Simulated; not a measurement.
**Zn3RuRh: one candidate structure**

Where does Zn3RuRh go from the start given, cubic perovskite type (Pm-3m, No. 221)?

Method: DFT PBE, scalar-relativistic, plane waves, PAW.

**1. The starting structure**

The structure is cubic, space group Pm-3m (No. 221). The conventional cell has a = 4.010 Å, b = 4.010 Å, c = 4.010 Å, α = 90.00°, β = 90.00°, γ = 90.00°. Zn (site symmetry 4/mmm) is surrounded by 2 Rh at 2.00 Å. Around Ru (site symmetry m-3m) lie 12 Zn at 2.84 Å. Around Rh (site symmetry m-3m) lie 6 Zn at 2.00 Å.

As a file:

```
Zn Ru Rh
1.0
     4.00994    0.00000    0.00000
     0.00000    4.00994    0.00000
     0.00000    0.00000    4.00994
Zn Ru Rh
3 1 1
Cartesian
  0.0000 2.0050 2.0050
  2.0050 0.0000 2.0050
  2.0050 2.0050 0.0000
  0.0000 0.0000 0.0000
  2.0050 2.0050 2.0050
```

**2. Probe: one point at the start**

Contents of input.yaml:

```yaml
crystal:
  lattice:
    - [4.0099366328, 0.0, 0.0]
    - [0.0, 4.0099366328, 0.0]
    - [0.0, 0.0, 4.0099366328]
  atoms:
    - { symbol: Zn, position: [0.0, 0.5, 0.5] }
    - { symbol: Zn, position: [0.5, 0.0, 0.5] }
    - { symbol: Zn, position: [0.5, 0.5, 0.0] }
    - { symbol: Ru, position: [0.0, 0.0, 0.0] }
    - { symbol: Rh, position: [0.5, 0.5, 0.5] }
basis:
  ecutwfc: 420
kpoints:
  mp_grid: { grid: [4, 4, 4] }
hamiltonian:
  xc: pbe
scf:
  occupations: { method: gaussian, width: 0.1 }
  lower_state_search: "off"
output:
  forces: true
  stress: true
  eigenvalues: true
```

Launch:

```
dft run input.yaml --threads 1 --pin off --max-ram 2560MiB --backend cpu --events-out ev --progress --plain --runs-dir out
```

What it wrote (excerpt; [...] marks lines left out):

```text
Warning: RAYON_NUM_THREADS=1 ignored (pool sized by the plan → 1); use --threads N
[...]
Pseudopotentials: kind: paw
Pseudopotential: Zn, paw, valence charge 12, recommended cutoff 420 eV (normal), Zn.paw
Pseudopotential: Ru, paw, valence charge 16, recommended cutoff 420 eV (normal), Ru.paw
Pseudopotential: Rh, paw, valence charge 17, recommended cutoff 420 eV (normal), Rh.paw
Functional definition: PBE
[...]
Crystal: 5 atoms, lattice volume = 64.478 Å³
Basis set: ecut = 420 eV, 1237 PW (Γ), exchange–correlation on 54×54×54 points (8 copies of the dense FFT grid, shifted against one another)
Bands: 42, of which v1, the nominal top of the filled ones, is band 35 counted from 1 (34 counted from 0)
Symmetry: 48 space group operations
Space group: Pm-3m (ITA 221), of the structure as read, at distance tolerance 4.0e-5 Å
k-points: 10 of 64
[...]
SCF iter   1: F=—  HF=-22228.420037 eV  |F-HF|=—  |Δ(HF+E_count)|=         —  Δρ=2.76e-2  dr2=9.84e-1  ethr=1.77e-3  ⟨swp⟩=6.9  Hψ=1667  notcnv=0  defer=1
[...]
SCF iter   8: F=-22228.319133 eV  HF=-22228.319133 eV  |F-HF|=3.09e-8  |Δ(HF+E_count)|=   2.38e-8  Δρ=7.61e-6  dr2=5.00e-8  ethr=1.45e-10  ⟨swp⟩=8.2  Hψ=1770  notcnv=0
[...]
SCF converged after 8 iterations
Free energy (F): -22228.319133 eV
[...]
E sigma→0 (E₀):  -22228.310975 eV
Entropy (-TS):   -0.016316 eV (-3.263 meV/atom)
Fermi energy:    17.208562 eV
[...]
--- Forces (eV/Å), atoms counted from 1 ---
  atom   1  Zn     0.00000000    -0.00000000     0.00000000
  atom   2  Zn     0.00000000    -0.00000000    -0.00000000
  atom   3  Zn     0.00000000    -0.00000000     0.00000000
  atom   4  Ru    -0.00000000    -0.00000000     0.00000000
  atom   5  Rh     0.00000000    -0.00000000    -0.00000000
[...]
--- Stress (GPa, compression-positive) ---
       86.568458       0.000000       0.000000
        0.000000      86.568458      -0.000000
        0.000000      -0.000000      86.568458
  P = ⅓ Tr σ = 86.5685 GPa (865.685 kbar)
--- Band table (eV; the first three rows and the last of 10) ---
[...]
```

Run time: 2.5 s. Hardware: 1 thread of Arm Neoverse V1, shared host; peak memory 0.34 GiB.

From the probe: pressure 86.6 GPa, largest force 0.00 eV/Å, gap on this mesh none (metal). Stress or forces are large, so a loose relaxation on a coarse mesh comes first.

**3. Coarse relaxation**

Changes to input.yaml since step 2:

```diff
@@ -24 +24,6 @@
   eigenvalues: true
+relax:
+  adjacent_minimum: "off"
+  f_tol: 0.04
+  max_steps: 70
+  cell: { stress_tol: 0.4 }
```

Launch:

```
dft run input.yaml --threads 1 --pin off --max-ram 2560MiB --backend cpu --events-out ev --progress --plain --runs-dir out
```

What it wrote:

```text
Warning: RAYON_NUM_THREADS=1 ignored (pool sized by the plan → 1); use --threads N
Engine: dft, aarch64-unknown-linux-gnu
Pseudopotentials: kind: paw
Pseudopotential: Zn, paw, valence charge 12, recommended cutoff 420 eV (normal), Zn.paw
Pseudopotential: Ru, paw, valence charge 16, recommended cutoff 420 eV (normal), Ru.paw
Pseudopotential: Rh, paw, valence charge 17, recommended cutoff 420 eV (normal), Rh.paw
Functional definition: PBE
  parameter kappa = 0.804
  parameter beta = 0.06672455060314922
  exchange = pbe_x(kappa = kappa, mu = beta*pi^2/3)
  correlation = pbe_c(beta = beta)
Crystal: 5 atoms, lattice volume = 64.478 Å³
Basis set: ecut = 420 eV, 1237 PW (Γ), exchange–correlation on 54×54×54 points (8 copies of the dense FFT grid, shifted against one another)
Bands: 42, of which v1, the nominal top of the filled ones, is band 35 counted from 1 (34 counted from 0)
Symmetry: 48 space group operations
Space group: Pm-3m (ITA 221), of the structure as read, at distance tolerance 4.0e-5 Å
k-points: 10 of 64
Non-local potential: Zn, projectors of the file, l = 0: 2, l = 1: 2, l = 2: 3, l = 3: 1
Non-local potential: Ru, projectors of the file, l = 0: 3, l = 1: 2, l = 2: 2, l = 3: 1
Non-local potential: Rh, projectors of the file, l = 0: 3, l = 1: 2, l = 2: 2, l = 3: 1
PAW form: soft (Blöchl's): semilocal exchange-correlation on the pseudo side does not see the compensation charge
PAW one-centre angular grid: Zn, 590 points (default); XC on 64 Gauss nodes
PAW one-centre angular grid: Ru, 590 points (default); XC on 64 Gauss nodes
PAW one-centre angular grid: Rh, 590 points (default); XC on 64 Gauss nodes
Initial density: superposition of atomic densities (neutral atoms: chi_scale 0, normalization atom), corrected by the library's trained network
Initial wavefunctions: pseudopotential atomic-orbital guess
Functional: x = pbe(κ = 0.804, μ = 0.2195149727645171), c = pbe(β = 0.06672455060314922)
SCF iter   1: F=—  HF=-22228.420037 eV  |F-HF|=—  |Δ(HF+E_count)|=         —  Δρ=2.76e-2  dr2=9.83e-1  ethr=1.77e-3  ⟨swp⟩=6.9  Hψ=1667  notcnv=0  defer=1
preconditioner: auto → Resta (q_TF=auto, 2.759 Å⁻¹)  ε∞=11.5  [insulator: Δε(μ)=0.131 eV  Ē_g=10.394 eV  σ=0.100 eV  W_gap=0.64  n_scr=26 (ndim 8)  ℏωp=33.7 eV  f_vac=0.000  D(μ)=3.57/eV (n_scr^D=32)  ε∞_Penn≈11.5]
SCF iter   2: F=—  HF=-22228.344432 eV  |F-HF|=—  |Δ(HF+E_count)|=   7.56e-2  Δρ=1.18e-2  dr2=2.26e-1  ethr=1.43e-3  ⟨swp⟩=1.9  Hψ=532  notcnv=0  defer=8
SCF iter   3: F=—  HF=-22228.321274 eV  |F-HF|=—  |Δ(HF+E_count)|=   2.32e-2  Δρ=3.33e-3  dr2=9.15e-3  ethr=3.28e-4  ⟨swp⟩=2.0  Hψ=460  notcnv=0  defer=12
SCF iter   4: F=—  HF=-22228.319268 eV  |F-HF|=—  |Δ(HF+E_count)|=   2.01e-3  Δρ=1.61e-3  dr2=1.53e-3  ethr=1.33e-5  ⟨swp⟩=2.0  Hψ=690  notcnv=0  defer=14
SCF iter   5: F=—  HF=-22228.318654 eV  |F-HF|=—  |Δ(HF+E_count)|=   6.14e-4  Δρ=2.87e-4  dr2=3.67e-5  ethr=2.22e-6  ⟨swp⟩=2.0  Hψ=717  notcnv=0  defer=14
SCF iter   6: F=—  HF=-22228.319134 eV  |F-HF|=—  |Δ(HF+E_count)|=   4.80e-4  Δρ=7.85e-5  dr2=6.62e-6  ethr=5.32e-8  ⟨swp⟩=2.0  Hψ=763  notcnv=0  defer=15
SCF iter   7: F=—  HF=-22228.319133 eV  |F-HF|=—  |Δ(HF+E_count)|=   1.00e-6  Δρ=1.98e-5  dr2=3.01e-7  ethr=9.59e-9  ⟨swp⟩=1.3  Hψ=411  notcnv=0  defer=15
SCF iter   8: F=-22228.319133 eV  HF=-22228.319133 eV  |F-HF|=3.08e-8  |Δ(HF+E_count)|=   2.16e-8  Δρ=7.66e-6  dr2=5.02e-8  ethr=1.45e-10  ⟨swp⟩=9.3  Hψ=1939  notcnv=0
SCF 1 converged in 8 iterations: F = -22228.319133 eV  dr2 = 5.02e-8
relax step   1: F+E_penalty+E_count = -22228.31913347 eV  Δ(F+E_penalty+E_count) = +0.000e0 eV  max|allowed force component| = 8.976e-28 eV/Å  Δτ_max = 0.0000 Å  P = +86.568 GPa  Ω = 64.478 Å³  (8 SCF iters, dr2 threshold 1.00e-7 eV, accepted)
Crystal: 5 atoms, lattice volume = 74.375 Å³
Basis set: ecut = 420 eV, 1419 PW (Γ), exchange–correlation on 54×54×54 points (8 copies of the dense FFT grid, shifted against one another)
Initial density: handed on by an earlier stage of this run
Initial wavefunctions: those handed on with the density
iter 1 solved again at ethr=1.02e-3 eV; its pass at ethr=3.10e-3 eV (dr2=7.04e-1 eV) is discarded
SCF iter   1: F=—  HF=-22232.113243 eV  |F-HF|=—  |Δ(HF+E_count)|=         —  Δρ=2.20e-2  dr2=7.03e-1  ethr=1.02e-3  ⟨swp⟩=1.2  Hψ=2479  notcnv=0
preconditioner: auto → Kerker (q_TF=auto, 2.694 Å⁻¹)  [metal: Δε(μ)=0.097 eV  Ē_g=9.454 eV  σ=0.100 eV  W_gap=0.50  n_scr=26 (ndim 8)  ℏωp=31.3 eV  f_vac=0.000  D(μ)=5.13/eV (n_scr^D=56)]
SCF iter   2: F=—  HF=-22232.065733 eV  |F-HF|=—  |Δ(HF+E_count)|=   4.75e-2  Δρ=1.04e-2  dr2=1.59e-1  ethr=1.02e-3  ⟨swp⟩=2.0  Hψ=440  notcnv=0
preconditioner: auto → Resta (q_TF=auto, 2.694 Å⁻¹)  ε∞=12.0  [insulator: Δε(μ)=0.118 eV  Ē_g=9.461 eV  σ=0.100 eV  W_gap=0.58  n_scr=26 (ndim 8)  ℏωp=31.3 eV  f_vac=0.000  D(μ)=4.87/eV (n_scr^D=56)  ε∞_Penn≈12.0]
SCF iter   3: F=—  HF=-22232.054447 eV  |F-HF|=—  |Δ(HF+E_count)|=   1.13e-2  Δρ=2.64e-3  dr2=1.80e-3  ethr=2.31e-4  ⟨swp⟩=1.8  Hψ=451  notcnv=0
SCF iter   4: F=—  HF=-22232.053870 eV  |F-HF|=—  |Δ(HF+E_count)|=   5.76e-4  Δρ=1.17e-3  dr2=4.99e-4  ethr=2.61e-6  ⟨swp⟩=2.0  Hψ=795  notcnv=0  defer=1
SCF iter   5: F=—  HF=-22232.053772 eV  |F-HF|=—  |Δ(HF+E_count)|=   9.87e-5  Δρ=5.21e-4  dr2=1.69e-4  ethr=7.23e-7  ⟨swp⟩=2.1  Hψ=683  notcnv=0  defer=1
SCF iter   6: F=—  HF=-22232.054014 eV  |F-HF|=—  |Δ(HF+E_count)|=   2.42e-4  Δρ=1.80e-4  dr2=4.46e-5  ethr=2.45e-7  ⟨swp⟩=2.2  Hψ=610  notcnv=0  defer=1
SCF iter   7: F=—  HF=-22232.054006 eV  |F-HF|=—  |Δ(HF+E_count)|=   7.20e-6  Δρ=8.40e-5  dr2=8.55e-6  ethr=6.47e-8  ⟨swp⟩=2.0  Hψ=665  notcnv=0  defer=1
SCF iter   8: F=—  HF=-22232.054006 eV  |F-HF|=—  |Δ(HF+E_count)|=   4.90e-7  Δρ=2.32e-5  dr2=6.28e-7  ethr=1.24e-8  ⟨swp⟩=1.1  Hψ=403  notcnv=0  defer=1
SCF iter   9: F=-22232.054006 eV  HF=-22232.054006 eV  |F-HF|=4.46e-9  |Δ(HF+E_count)|=  2.91e-11  Δρ=3.05e-6  dr2=8.58e-9  ethr=7.25e-10  ⟨swp⟩=7.9  Hψ=1701  notcnv=0
SCF 2 converged in 9 iterations: F = -22232.054006 eV  dr2 = 8.58e-9
relax step   2: F+E_penalty+E_count = -22232.05400596 eV  Δ(F+E_penalty+E_count) = -3.735e0 eV  max|allowed force component| = 1.346e-29 eV/Å  Δτ_max = 0.0000 Å  P = +39.902 GPa  Ω = 74.375 Å³  energy of the carried Pulay correction = -1.273e-2 eV  (9 SCF iters, dr2 threshold 5.00e-7 eV, accepted)
Crystal: 5 atoms, lattice volume = 85.297 Å³
Basis set: ecut = 420 eV, 1743 PW (Γ), exchange–correlation on 54×54×54 points (8 copies of the dense FFT grid, shifted against one another)
iter 1 solved again at ethr=1.05e-3 eV; its pass at ethr=3.10e-3 eV (dr2=7.24e-1 eV) is discarded
SCF iter   1: F=—  HF=-22233.796189 eV  |F-HF|=—  |Δ(HF+E_count)|=         —  Δρ=1.98e-2  dr2=7.20e-1  ethr=1.05e-3  ⟨swp⟩=1.0  Hψ=2322  notcnv=0
preconditioner: auto → Kerker (q_TF=auto, 2.634 Å⁻¹)  [metal: Δε(μ)=0.075 eV  Ē_g=8.635 eV  σ=0.100 eV  W_gap=0.40  n_scr=26 (ndim 8)  ℏωp=29.3 eV  f_vac=0.000  D(μ)=5.68/eV (n_scr^D=56)]
SCF iter   2: F=—  HF=-22233.752270 eV  |F-HF|=—  |Δ(HF+E_count)|=   4.39e-2  Δρ=9.64e-3  dr2=1.74e-1  ethr=1.04e-3  ⟨swp⟩=1.5  Hψ=429  notcnv=0
SCF iter   3: F=—  HF=-22233.740369 eV  |F-HF|=—  |Δ(HF+E_count)|=   1.19e-2  Δρ=1.85e-3  dr2=1.44e-3  ethr=2.52e-4  ⟨swp⟩=1.4  Hψ=462  notcnv=0
SCF iter   4: F=—  HF=-22233.740087 eV  |F-HF|=—  |Δ(HF+E_count)|=   2.82e-4  Δρ=9.08e-4  dr2=4.02e-4  ethr=2.08e-6  ⟨swp⟩=2.1  Hψ=753  notcnv=0
SCF iter   5: F=—  HF=-22233.739598 eV  |F-HF|=—  |Δ(HF+E_count)|=   4.89e-4  Δρ=3.40e-4  dr2=2.11e-4  ethr=5.83e-7  ⟨swp⟩=2.0  Hψ=738  notcnv=0
SCF iter   6: F=—  HF=-22233.739584 eV  |F-HF|=—  |Δ(HF+E_count)|=   1.46e-5  Δρ=1.02e-4  dr2=2.14e-5  ethr=3.06e-7  ⟨swp⟩=1.1  Hψ=403  notcnv=0
SCF iter   7: F=-22233.739583 eV  HF=-22233.739583 eV  |F-HF|=1.05e-7  |Δ(HF+E_count)|=   6.60e-7  Δρ=2.11e-5  dr2=2.59e-7  ethr=7.25e-10  ⟨swp⟩=7.7  Hψ=2068  notcnv=0
SCF 3 converged in 7 iterations: F = -22233.739583 eV  dr2 = 2.59e-7
relax step   3: F+E_penalty+E_count = -22233.73958282 eV  Δ(F+E_penalty+E_count) = -1.686e0 eV  max|allowed force component| = 1.541e-29 eV/Å  Δτ_max = 0.0000 Å  P = +12.646 GPa  Ω = 85.297 Å³  energy of the carried Pulay correction = -2.485e-2 eV  (7 SCF iters, dr2 threshold 5.00e-7 eV, accepted)
[... 12 lines left out ...]
relax step   4: F+E_penalty+E_count = -22234.02209511 eV  Δ(F+E_penalty+E_count) = -2.825e-1 eV  max|allowed force component| = 5.943e-30 eV/Å  Δτ_max = 0.0000 Å  P = +2.505 GPa  Ω = 91.584 Å³  energy of the carried Pulay correction = -3.107e-2 eV  (7 SCF iters, dr2 threshold 5.00e-7 eV, accepted)
[... 11 lines left out ...]
relax step   5: F+E_penalty+E_count = -22234.03417403 eV  Δ(F+E_penalty+E_count) = -1.208e-2 eV  max|allowed force component| = 9.382e-29 eV/Å  Δτ_max = 0.0000 Å  P = -0.196 GPa  Ω = 93.538 Å³  energy of the carried Pulay correction = -3.291e-2 eV  (6 SCF iters, dr2 threshold 5.00e-7 eV, accepted)
[... 13 lines left out ...]
relax step   6: F+E_penalty+E_count = -22234.19467459 eV  Δ(F+E_penalty+E_count) = -1.605e-1 eV  max|allowed force component| = 2.530e-29 eV/Å  Δτ_max = 0.0000 Å  P = +2.781 GPa  Ω = 93.538 Å³  stress off target by 2.78e0 GPa  SCF on the basis re-selected at this cell (its energy is not comparable with the rows above)  (8 SCF iters)
[... 12 lines left out ...]
relax step   7: F+E_penalty+E_count = -22234.21642242 eV  Δ(F+E_penalty+E_count) = -2.175e-2 eV  max|allowed force component| = 1.772e-29 eV/Å  Δτ_max = 0.0000 Å  P = +0.830 GPa  Ω = 95.605 Å³  energy of the carried Pulay correction = -1.277e-3 eV  (6 SCF iters, dr2 threshold 5.00e-7 eV, accepted)
[... 11 lines left out ...]
relax step   8: F+E_penalty+E_count = -22234.21827609 eV  Δ(F+E_penalty+E_count) = -1.854e-3 eV  max|allowed force component| = 5.387e-29 eV/Å  Δτ_max = 0.0000 Å  P = +0.050 GPa  Ω = 96.513 Å³  energy of the carried Pulay correction = -1.897e-3 eV  (6 SCF iters, dr2 threshold 5.00e-7 eV, accepted)
iter 1 solved again at ethr=5.02e-7 eV; its pass at ethr=3.10e-3 eV (dr2=3.46e-4 eV) is discarded
SCF iter   1: F=—  HF=-22234.219138 eV  |F-HF|=—  |Δ(HF+E_count)|=         —  Δρ=3.39e-4  dr2=3.07e-6  ethr=5.02e-7  ⟨swp⟩=3.0  Hψ=2562  notcnv=0
preconditioner: auto → Kerker (q_TF=auto, 2.580 Å⁻¹)  [metal: Δε(μ)=0.059 eV  Ē_g=8.017 eV  σ=0.100 eV  W_gap=0.32  n_scr=26 (ndim 8)  ℏωp=27.5 eV  f_vac=0.000  D(μ)=6.78/eV (n_scr^D=80)]
SCF iter   2: F=—  HF=-22234.219739 eV  |F-HF|=—  |Δ(HF+E_count)|=   6.02e-4  Δρ=1.83e-4  dr2=2.92e-6  ethr=4.45e-9  ⟨swp⟩=2.0  Hψ=736  notcnv=0
SCF iter   3: F=—  HF=-22234.219906 eV  |F-HF|=—  |Δ(HF+E_count)|=   1.67e-4  Δρ=6.56e-5  dr2=2.56e-7  ethr=4.23e-9  ⟨swp⟩=2.0  Hψ=564  notcnv=0
SCF iter   4: F=—  HF=-22234.219933 eV  |F-HF|=—  |Δ(HF+E_count)|=   2.65e-5  Δρ=4.92e-6  dr2=1.12e-8  ethr=3.71e-10  ⟨swp⟩=2.0  Hψ=605  notcnv=0
iter 5 did not close the SCF: its close was put off for the readings that it lacked (scf_convergence_deferred on its scf_iter line)
SCF iter   5: F=-22234.219933 eV  HF=-22234.219933 eV  |F-HF|=2.68e-9  |Δ(HF+E_count)|=   1.01e-7  Δρ=1.42e-6  dr2=1.09e-9  ethr=1.63e-11  ⟨swp⟩=2.0  Hψ=688  notcnv=0
SCF iter   6: F=-22234.219933 eV  HF=-22234.219933 eV  |F-HF|=1.71e-10  |Δ(HF+E_count)|=   2.98e-9  Δρ=3.54e-7  dr2=1.27e-10  ethr=1.58e-12  ⟨swp⟩=2.7  Hψ=1444  notcnv=0
SCF 9 converged in 6 iterations: F = -22234.219933 eV  dr2 = 1.27e-10
relax step   9: F+E_penalty+E_count = -22234.21993264 eV  Δ(F+E_penalty+E_count) = -1.657e-3 eV  max|allowed force component| = 1.475e-28 eV/Å  Δτ_max = 0.0000 Å  P = +0.022 GPa  Ω = 96.513 Å³  stress off target by 2.19e-2 GPa  SCF on the basis re-selected at this cell (its energy is not comparable with the rows above)  (6 SCF iters)
basis re-selected at this cell: Δ(F+E_penalty+E_count) = -1.657e-3 eV, ΔP = -0.028 GPa vs the last step (what re-selecting the basis moved, of the pressure what is left beyond the Pulay correction that the steps carried, after the strain that the cell walked since its last selection, with what the two solves' SCF thresholds leave and, on support functions, any second-order correction that the steps lacked; it is no measure of the basis error at this ecutwfc). This SCF's stress stands 2.19e-2 GPa from its target on what of the cell is left free (relax.cell.stress_tol is 4.00e-1 GPa) and its largest allowed force component is 1.48e-28 eV/Å (relax.f_tol is 4.00e-2 eV/Å): within both
SCF converged after 6 iterations
Free energy (F): -22234.219933 eV
Harris-Foulkes:  -22234.219933 eV  (|F-HF|=1.71e-10)
Internal energy: -22234.186033 eV  (E = F + TS)
E sigma→0 (E₀):  -22234.202983 eV
Entropy (-TS):   -0.033900 eV (-6.780 meV/atom)
Fermi energy:    9.989350 eV
--- Per-component energies (eV) ---
  E_band       = -368.012153
  E_kinetic    = 1483.425371
  E_local      = -9651.709677  (includes V_loc(G=0)·N_el)
  E_nonlocal   = 2546.521373
  E_hartree    = 3801.698387
  E_xc         = -819.119417
  E_vxc        = -666.534507  (∫ρ·V_xc dr)
  E_paw        = -12531.614401  (= ΣΔE_a)
  E_vpaw       = -1683.110581  (= ΣTr[D̂ρ^β])
  E_aug_tail   = -0.000275  (compensation charges beyond the density's cutoff)
  E_ewald      = -7063.387396
  E_smearing   = -0.033900  (= −TS)
  E_closure    = 0.000000  (closes the sum)
  Σ components = -22234.219933   (vs F -22234.219933, Δ=0.00e0)
--- Forces (eV/Å), atoms counted from 1 ---
  atom   1  Zn    -0.00000000     0.00000000     0.00000000
  atom   2  Zn    -0.00000000    -0.00000000     0.00000000
  atom   3  Zn    -0.00000000     0.00000000     0.00000000
  atom   4  Ru     0.00000000     0.00000000     0.00000000
  atom   5  Rh     0.00000000    -0.00000000     0.00000000
  max |Σ_I F_I| component: 8.69e-29 eV/Å
--- Stress (GPa, compression-positive) ---
        0.021932       0.000000       0.000000
        0.000000       0.021932      -0.000000
        0.000000      -0.000000       0.021932
  P = ⅓ Tr σ = 0.0219 GPa (0.219 kbar)
--- Band table (eV; the first three rows and the last of 10) ---
  k-point 0: bands = ["-67.5599", "-61.4260", "-35.5702", "-35.5702", "-35.5702", "-31.4525", "-31.4525", "-31.4525", "2.4676", "2.8437", "2.8437", "3.0566", "3.0566", "3.0566", "3.5318", "3.6170", "3.6170", "3.7947", "3.7947", "3.7947", "3.9127", "3.9127", "3.9127", "3.9810", "6.9020", "6.9020", "8.9212", "8.9212", "8.9212", "9.6442", "9.6442", "9.8418", "9.8418", "9.8418", "10.3268", "10.3268", "10.3268", "13.2431", "14.6297", "14.6297", "16.3854", "16.3854"]
  k-point 1: bands = ["-67.5599", "-61.4260", "-35.5733", "-35.5703", "-35.5703", "-31.4529", "-31.4525", "-31.4525", "2.6812", "2.8501", "3.0737", "3.1526", "3.1825", "3.1825", "3.6294", "3.6740", "3.7624", "3.7822", "3.7922", "3.7922", "3.8259", "3.8259", "3.9128", "3.9479", "6.4963", "7.0318", "8.5712", "8.5878", "8.5878", "8.9511", "9.2668", "9.2668", "9.3829", "9.7904", "9.8353", "11.5724", "11.5724", "13.6217", "14.6105", "15.8854", "15.9233", "15.9233"]
  k-point 2: bands = ["-67.5598", "-61.4260", "-35.5764", "-35.5704", "-35.5704", "-31.4533", "-31.4525", "-31.4525", "2.7802", "2.8564", "3.0916", "3.3905", "3.3905", "3.5610", "3.6357", "3.6357", "3.6464", "3.7548", "3.7689", "3.8114", "3.8114", "3.8915", "3.9128", "4.6249", "5.3425", "7.1990", "7.6778", "8.3163", "8.3163", "8.9849", "9.0341", "9.0341", "9.0820", "9.7350", "9.8789", "12.9268", "12.9268", "13.4763", "14.4767", "14.4767", "14.5881", "15.2048"]
  k-point 9: bands = ["-67.5594", "-61.4259", "-35.5766", "-35.5766", "-35.5766", "-31.4531", "-31.4531", "-31.4531", "3.3831", "3.3831", "3.3831", "3.5431", "3.6206", "3.6206", "3.6206", "3.6309", "3.6309", "3.6309", "3.8570", "3.8570", "3.9354", "3.9354", "3.9354", "7.0755", "7.0755", "7.0755", "7.2827", "7.2827", "7.2827", "7.4888", "7.4888", "7.7574", "9.9369", "9.9369", "10.9972", "10.9972", "10.9972", "11.6112", "11.6112", "11.6112", "11.6605", "20.8474"]
--- Relaxed structure (7 steps of the walk, 7 accepted, 2 SCFs on fresh bases) ---
  F+E_penalty+E_count = -22234.21993264 eV   max|allowed force component| = 1.475e-28 eV/Å   (the final SCF, on the basis selected at the relaxed cell)
  cell:  # Å, volume = 96.5131 Å³
    - [4.5870001808800165, -1.2899718273343677e-33, -5.264208514658445e-33]
    - [-1.0331811680827362e-33, 4.5870001808800165, -1.6049416203226965e-35]
    - [-5.264208514658445e-33, 0.0, 4.5870001808800165]
  atoms:
    - { symbol: Zn, position: [8.965401597860165e-35, 0.49999999999999994, 0.49999999999999994] }
    - { symbol: Zn, position: [0.49999999999999994, 7.684629941027438e-35, 0.49999999999999994] }
    - { symbol: Zn, position: [0.49999999999999994, 0.49999999999999994, -1.0246173254780358e-34] }
    - { symbol: Ru, position: [9.22155592931077e-34, 3.9703921362213855e-34, 2.1773118166389132e-34] }
    - { symbol: Rh, position: [0.49999999999999994, 0.49999999999999994, 0.49999999999999994] }
```

Run time: 26 s. Hardware: 1 thread of Arm Neoverse V1, shared host; peak memory 0.39 GiB.

Step by step:

| step | E - E(step 1) (eV/cell) | largest force component (eV/Å) | pressure (GPa) | volume (Å³) |
| --- | --- | --- | --- | --- |
| 1 | 0.0000 | 0.0000 | 86.57 | 64.48 |
| 2 | -3.7349 | 0.0000 | 39.90 | 74.38 |
| 3 | -5.4204 | 0.0000 | 12.65 | 85.30 |
| 4 | -5.7030 | 0.0000 | 2.51 | 91.58 |
| 5 | -5.7150 | 0.0000 | -0.20 | 93.54 |
| 6 | -5.8755 | 0.0000 | 2.78 | 93.54 |
| 7 | -5.8973 | 0.0000 | 0.83 | 95.60 |
| 8 | -5.8991 | 0.0000 | 0.05 | 96.51 |
| 9 | -5.9008 | 0.0000 | 0.02 | 96.51 |

Step 1 is the start. Steps 6, 9 each repeat the geometry before them on a plane-wave basis chosen anew, so the energy can jump there without any move.

|  | before | after | change |
| --- | --- | --- | --- |
| a (Å) | 4.010 | 4.587 | +14.4 % |
| b (Å) | 4.010 | 4.587 | +14.4 % |
| c (Å) | 4.010 | 4.587 | +14.4 % |
| volume (Å³/atom) | 12.90 | 19.30 | +49.7 % |
| shortest distance (Å) | 2.005 | 2.294 | +14.4 % |
| space group (0.01 Å) | Pm-3m | Pm-3m | same |

Forces and stress were held to the start's 48 operations: a distortion of lower symmetry was not tested.

[end of part 1 of 2]
